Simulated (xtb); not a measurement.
# BH2SeF3 (SMILES F[B-](F)(F)[SeH2+]): GFN2-xTB (symmetry threshold 0.1)

Aim: the harmonic vibrations of BH2SeF3. 

Program for the calculation: xtb 6.7.1.

5 further runs of the same task are left out: 5 set aside as unsound or not needed.

### Step 1. Starting point

BH2SeF3: 7 atoms, total charge 0, spin state singlet. SMILES: `F[B-](F)(F)[SeH2+]`. Geometry: optimised at GFN2-xTB.

Bond lengths: F1–B2 1.316 Å, B2–F3 1.322 Å, B2–F4 1.317 Å, Se5–H6 1.447 Å, Se5–H7 1.447 Å. Angles: F1–B2–F3 118.3°, F1–B2–F4 119.2°, F3–B2–F4 118.3°, H6–Se5–H7 91.0°.

### Step 2. Vibrational wavenumbers at GFN2-xTB (symmetry threshold 0.1)

.CHRG reads:

```
0
```

.UHF reads:

```
0
```

input.inp reads:

```
$symmetry
   desy=0.1
$end
```

mol.xyz reads:

```xyz
7
start
F      0.22071400    -0.97047100     1.64953600
B      0.28145500    -1.00610200     0.33503600
F     -0.82331700    -1.28138800    -0.33687000
F      1.43970400    -1.23170000    -0.24922500
Se     0.18337900     1.52469000    -0.08274600
H     -1.23693600     1.60222900     0.18340100
H     -0.06499900     1.36273200    -1.49913100
```

On the command line:

```sh
$ xtb mol.xyz --input input.inp --hess > run.log 2> xtb.err
```

The program printed:

```text
* xtb version 6.7.1
   ID    Z sym.   atoms
    1    9 F      1, 3, 4
    2    5 B      2
    3   34 Se     5
    4    1 H      6, 7

           -------------------------------------------------
          |                Calculation Setup                |
           -------------------------------------------------

          program call               : xtb mol.xyz --input input.inp --hess
          coordinate file            : mol.xyz
          omp threads                :                     1

molecular fragmentation (1/2 indicates fragments):
1111222
# atoms in fragment 1/2:     4     3
 fragment masses (1/2) :       67.81       80.98
CMA distance (Bohr)    :   5.103
constraining FC (au)   :  0.0500

           -------------------------------------------------
          |                 G F N 2 - x T B                 |
           -------------------------------------------------

      * Hamiltonian:
        H0-scaling (s, p, d)           1.850000    2.230000    2.230000
        zeta-weighting                 0.500000
      * Dispersion:
        s8                             2.700000
        a1                             0.520000
        a2                             5.000000
        s9                             5.000000
      * Repulsion:
        kExp                           1.500000    1.000000
        rExp                           1.000000
      * Coulomb:
        alpha                          2.000000
        third order                    shell-resolved
        anisotropic                    true
        a3                             3.000000
        a5                             4.000000
        cn-shift                       1.200000
        cn-exp                         4.000000
        max-rad                        5.000000

          ...................................................
          :                      SETUP                      :
          :.................................................:
          :  # basis functions                  28          :
          :  # atomic orbitals                  27          :
          :  # shells                           13          :
          :  # electrons                        32          :
          :  max. iterations                   250          :
          :  Hamiltonian                  GFN2-xTB          :
          :  restarted?                      false          :
          :  GBSA solvation                  false          :
          :  PC potential                    false          :
          :  electronic temp.          300.0000000     K    :
          :  accuracy                    1.0000000          :
          :  -> integral cutoff          0.2500000E+02      :
          :  -> integral neglect         0.1000000E-07      :
          :  -> SCF convergence          0.1000000E-05 Eh   :
          :  -> wf. convergence          0.1000000E-03 e    :
          :  Broyden damping             0.4000000          :
          :  net charge                          0          :
          :  unpaired electrons                  0          :
          ...................................................

 iter      E             dE          RMSdq      gap      omega  full diag
   1    -19.6603581 -0.196604E+02  0.880E+00    4.59       0.0  T
   2    -19.8091832 -0.148825E+00  0.496E+00    4.51       1.0  T
   3    -19.8177002 -0.851703E-02  0.255E+00    4.46       1.0  T
   4    -19.8201120 -0.241172E-02  0.104E+00    4.46       1.0  T
   5    -19.8213552 -0.124318E-02  0.538E-01    4.47       1.0  T
   6    -19.8225108 -0.115568E-02  0.488E-02    4.48       1.0  T
   7    -19.8225099  0.938540E-06  0.201E-02    4.48       1.9  T
   8    -19.8225115 -0.164479E-05  0.109E-02    4.48       3.5  T
   9    -19.8225116 -0.327773E-07  0.589E-03    4.48       6.4  T
  10    -19.8225117 -0.124391E-06  0.151E-03    4.48      25.1  T
  11    -19.8225117 -0.765696E-08  0.122E-04    4.48     309.3  T
  12    -19.8225117 -0.358504E-10  0.866E-05    4.48     436.2  T

   *** convergence criteria satisfied after 12 iterations ***

         #    Occupation            Energy/Eh            Energy/eV
      -------------------------------------------------------------
         1        2.0000           -0.8463468             -23.0303
       ...           ...                  ...                  ...
        10        2.0000           -0.5276932             -14.3593
        11        2.0000           -0.5220126             -14.2047
        12        2.0000           -0.5205883             -14.1659
        13        2.0000           -0.5199740             -14.1492
        14        2.0000           -0.5182135             -14.1013
        15        2.0000           -0.4987196             -13.5708
        16        2.0000           -0.4227261             -11.5030 (HOMO)
        17                         -0.2582014              -7.0260 (LUMO)
        18                         -0.2107500              -5.7348
        19                         -0.0977990              -2.6612
        20                         -0.0608351              -1.6554
        21                         -0.0221070              -0.6016
       ...                                ...                  ...
        27                          0.9431658              25.6648
      -------------------------------------------------------------
                  HL-Gap            0.1645247 Eh            4.4769 eV
             Fermi-level           -0.3404638 Eh           -9.2645 eV

 SCC (total)                   0 d,  0 h,  0 min,  0.011 sec
 SCC setup                      ...        0 min,  0.000 sec (  1.404%)
 Dispersion                     ...        0 min,  0.000 sec (  0.478%)
 classical contributions        ...        0 min,  0.000 sec (  0.205%)
 integral evaluation            ...        0 min,  0.002 sec ( 14.921%)
 iterations                     ...        0 min,  0.006 sec ( 52.109%)
 molecular gradient             ...        0 min,  0.003 sec ( 28.952%)
 printout                       ...        0 min,  0.000 sec (  1.673%)

         :::::::::::::::::::::::::::::::::::::::::::::::::::::
         ::                     SUMMARY                     ::
         :::::::::::::::::::::::::::::::::::::::::::::::::::::
         :: total energy             -19.763007557879 Eh    ::
         :: gradient norm              0.000049290471 Eh/a0 ::
         :: HOMO-LUMO gap              4.476943951811 eV    ::
         ::.................................................::
         :: SCC energy               -19.822510738662 Eh    ::
         :: -> isotropic ES            0.082644924702 Eh    ::
         :: -> anisotropic ES         -0.002767334208 Eh    ::
         :: -> anisotropic XC         -0.007475063447 Eh    ::
         :: -> dispersion             -0.003201021171 Eh    ::
         :: repulsion energy           0.059503180783 Eh    ::
         :: add. restraining           0.000000000000 Eh    ::
         :: total charge               0.000000000000 e     ::
         :::::::::::::::::::::::::::::::::::::::::::::::::::::

           -------------------------------------------------
          |                Numerical Hessian                |
           -------------------------------------------------
step length          :   0.00500
SCC accuracy         :   0.30000
Hessian scale factor :   1.00000
frozen atoms in %    :   0.00000    0
RMS gradient         :   0.00005
estimated CPU  time      0.00 min

writing file <hessian>.

 projected vibrational frequencies (cm⁻¹)
eigval :       -0.00    -0.00     0.00     0.00     0.00     0.00
eigval :        7.26   109.17   123.92   135.85   316.00   318.72
eigval :      399.73   403.26   450.62   808.56   980.46  1290.23
eigval :     1315.24  2054.61  2068.52
           -------------------------------------------------
          |                Property Printout                |
           -------------------------------------------------

    * Orbital Energies and Occupations

         #    Occupation            Energy/Eh            Energy/eV
      -------------------------------------------------------------
         1        2.0000           -0.8463464             -23.0303
       ...           ...                  ...                  ...
         4        2.0000           -0.7826685             -21.2975
         5        2.0000           -0.5921581             -16.1134
         6        2.0000           -0.5752027             -15.6521
         7        2.0000           -0.5704880             -15.5238
         8        2.0000           -0.5698430             -15.5062
         9        2.0000           -0.5294939             -14.4083
        10        2.0000           -0.5276931             -14.3593
        11        2.0000           -0.5220125             -14.2047
        12        2.0000           -0.5205882             -14.1659
        13        2.0000           -0.5199739             -14.1492
        14        2.0000           -0.5182136             -14.1013
        15        2.0000           -0.4987196             -13.5709
        16        2.0000           -0.4227261             -11.5030 (HOMO)
        17                         -0.2582014              -7.0260 (LUMO)
        18                         -0.2107495              -5.7348
        19                         -0.0977988              -2.6612
        20                         -0.0608351              -1.6554
        21                         -0.0221070              -0.6016
        22                         -0.0102873              -0.2799
        23                          0.3019504               8.2165
        24                          0.4901147              13.3367
        25                          0.5084378              13.8353
        26                          0.6059878              16.4898
        27                          0.9431658              25.6648
      -------------------------------------------------------------
                  HL-Gap            0.1645247 Eh            4.4769 eV
             Fermi-level           -0.3404638 Eh           -9.2645 eV

     #   Z          covCN         q      C6AA      α(0)
     1   9 F        0.723    -0.277    12.074     4.103
     2   5 B        2.508     0.646    14.414     6.612
     3   9 F        0.723    -0.287    12.177     4.121
     4   9 F        0.723    -0.278    12.080     4.104
     5  34 Se       2.193    -0.113   239.543    26.969
     6   1 H        0.924     0.154     1.364     1.826
     7   1 H        0.924     0.154     1.365     1.827

 Mol. C6AA /au·bohr⁶  :        998.381906
 Mol. C8AA /au·bohr⁸  :      41449.301885
 Mol. α(0) /au        :         49.562787

Wiberg/Mayer (AO) data.
largest (>0.10) Wiberg bond orders for each atom

 ---------------------------------------------------------------------------
     #   Z sym  total        # sym  WBO       # sym  WBO       # sym  WBO
 ---------------------------------------------------------------------------
     1   9 F    1.133 --     2 B    1.020
     2   5 B    3.299 --     1 F    1.020     4 F    1.019     3 F    1.005
                             5 Se   0.251
     3   9 F    1.118 --     2 B    1.005
     4   9 F    1.132 --     2 B    1.019
     5  34 Se   2.280 --     7 H    0.968     6 H    0.968     2 B    0.251
     6   1 H    0.976 --     5 Se   0.968
     7   1 H    0.976 --     5 Se   0.968
 ---------------------------------------------------------------------------

Topologies differ in total number of bonds
Writing topology from bond orders to xtbtopo.mol

molecular dipole:
                 x           y           z       tot (Debye)
 q only:       -0.500       1.159      -0.507
   full:       -0.470       0.789      -0.435       2.583
molecular quadrupole (traceless):
                xx          xy          yy          xz          yz          zz
 q only:       -0.962      -1.521       1.290      -0.204      -1.274      -0.328
  q+dip:       -0.078      -1.623      -0.403      -0.131      -0.997       0.481
   full:       -0.221      -1.719      -0.357      -0.425      -1.023       0.577

           -------------------------------------------------
Molecule has the following symmetry elements: (sigma)
It seems to be the Cs point group
          |               Frequency Printout                |
           -------------------------------------------------
 projected vibrational frequencies (cm⁻¹)
eigval :       -0.00    -0.00     0.00     0.00     0.00     0.00
eigval :        7.26   109.17   123.92   135.85   316.00   318.72
eigval :      399.73   403.26   450.62   808.56   980.46  1290.23
eigval :     1315.24  2054.61  2068.52
 reduced masses (amu)
   1: 43.25   2: 49.71   3: 44.02   4: 32.20   5: 52.04   6: 28.06   7:  2.67   8: 43.65
   9: 20.65  10: 21.17  11:  4.81  12:  5.82  13: 17.25  14: 16.97  15: 13.38  16: 18.86
  17:  2.11  18: 12.94  19: 12.93  20:  1.86  21:  2.01
 IR intensities (km·mol⁻¹)
   1:  1.05   2:  0.17   3:  0.39   4:  0.55   5:  0.05   6:  0.08   7: 16.54   8: 19.51
   9:  0.46  10:  1.17  11:  2.95  12: 21.60  13: 18.28  14: 17.84  15:597.38  16: 96.05
  17: 56.43  18:428.37  19:424.49  20:241.70  21:359.99
 Raman intensities (Ä⁴*amu⁻¹)
   1:  0.00   2:  0.00   3:  0.00   4:  0.00   5:  0.00   6:  0.00   7:  0.00   8:  0.00
   9:  0.00  10:  0.00  11:  0.00  12:  0.00  13:  0.00  14:  0.00  15:  0.00  16:  0.00
  17:  0.00  18:  0.00  19:  0.00  20:  0.00  21:  0.00
 output can be read by thermo (or use thermo option).
 writing <g98.out> molden fake output.
 recommended (thermochemical) frequency scaling factor: 1.0
           -------------------------------------------------
          |             Thermodynamic Functions             |
           -------------------------------------------------

cs  symmetry found (for desy threshold:  0.10E+00) used in thermo

          ...................................................
          :                      SETUP                      :
          :.................................................:
          :  # frequencies                          15      :
          :  # imaginary freq.                       0      :
          :  linear?                             false      :
          :  only rotor calc.                    false      :
          :  symmetry                               cs      :
          :  rotational number                       1      :
          :  scaling factor                  1.0000000      :
          :  rotor cutoff                   50.0000000 cm⁻¹ :
          :  imag. cutoff                  -20.0000000 cm⁻¹ :
          :.................................................:

    mode    ω/cm⁻¹     T·S(HO)/kcal·mol⁻¹    T·S(FR)/kcal·mol⁻¹   T·S(vib)
   ------------------------------------------------------------------------
       1      7.26    -2.57837 (  0.04%)    -1.62552 ( 99.96%)    -1.62594
       2    109.17    -0.97901 ( 95.79%)    -0.82504 (  4.21%)    -0.97252
       3    123.92    -0.90585 ( 97.42%)    -0.78750 (  2.58%)    -0.90280
       4    135.85    -0.85316 ( 98.20%)    -0.76030 (  1.80%)    -0.85149
   ------------------------------------------------------------------------

   temp. (K)  partition function   enthalpy   heat capacity  entropy
                                   cal/mol     cal/K/mol   cal/K/mol   J/K/mol
 298.15  VIB   849.                 3023.882     15.624     20.314
         ROT  0.247E+06              888.752      2.981     27.655
         INT  0.210E+09             3912.635     18.604     47.969
         TR   0.176E+28             1481.254      4.968     40.884
         TOT                        5393.8884    23.5726    88.8530   371.7610

       T/K    H(0)-H(T)+PV         H(T)/Eh          T*S/Eh         G(T)/Eh
   ------------------------------------------------------------------------
    298.15    0.859571E-02    0.331592E-01    0.422169E-01   -0.905771E-02
   ------------------------------------------------------------------------

         :::::::::::::::::::::::::::::::::::::::::::::::::::::
         ::                  THERMODYNAMIC                  ::
         :::::::::::::::::::::::::::::::::::::::::::::::::::::
         :: total free energy         -19.772065263922 Eh   ::
         ::.................................................::
         :: total energy              -19.763007557897 Eh   ::
         :: zero point energy           0.024563520191 Eh   ::
         :: G(RRHO) w/o ZPVE           -0.033621226215 Eh   ::
         :: G(RRHO) contrib.           -0.009057706024 Eh   ::
         :::::::::::::::::::::::::::::::::::::::::::::::::::::

           -------------------------------------------------
          | TOTAL ENERGY              -19.763007557897 Eh   |
          | TOTAL ENTHALPY            -19.729848329350 Eh   |
          | TOTAL FREE ENERGY         -19.772065263922 Eh   |
          | GRADIENT NORM               0.000049340658 Eh/α |
          | HOMO-LUMO GAP               4.476944860038 eV   |
           -------------------------------------------------

------------------------------------------------------------------------
------------------------------------------------------------------------
 total:
 * wall-time:     0 d,  0 h,  0 min,  0.342 sec
 *  cpu-time:     0 d,  0 h,  0 min,  0.333 sec
 * ratio c/w:     0.974 speedup
 SCF:
 * wall-time:     0 d,  0 h,  0 min,  0.011 sec
 *  cpu-time:     0 d,  0 h,  0 min,  0.011 sec
 * ratio c/w:     1.000 speedup
 analytical hessian:
 * wall-time:     0 d,  0 h,  0 min,  0.300 sec
 *  cpu-time:     0 d,  0 h,  0 min,  0.295 sec
 * ratio c/w:     0.982 speedup
```

Standard error:

```text
normal termination of xtb
```

It took 0.45 s on 1 thread of Intel Xeon at 2.50GHz (Skylake/Cascade Lake), shared host.

### Step 3. Summary of results

At GFN2-xTB (symmetry threshold 0.1):

| quantity | value |
| --- | --- |
| total energy | -19.76301 Eh |
| dipole moment | 2.58 D |
| HOMO energy | -11.50 eV |
| LUMO energy | -7.03 eV |
| HOMO–LUMO gap | 4.48 eV |
| dispersion energy | -8.40 kJ/mol |
| mean polarisability (D4 model) | 49.6 bohr³ |
| lowest harmonic wavenumber | 7 cm⁻¹ |
| highest harmonic wavenumber | 2069 cm⁻¹ |
| zero-point energy | 64.5 kJ/mol |

What this shows: All 15 modes are real, though the softest (7 cm⁻¹) is within numerical noise.
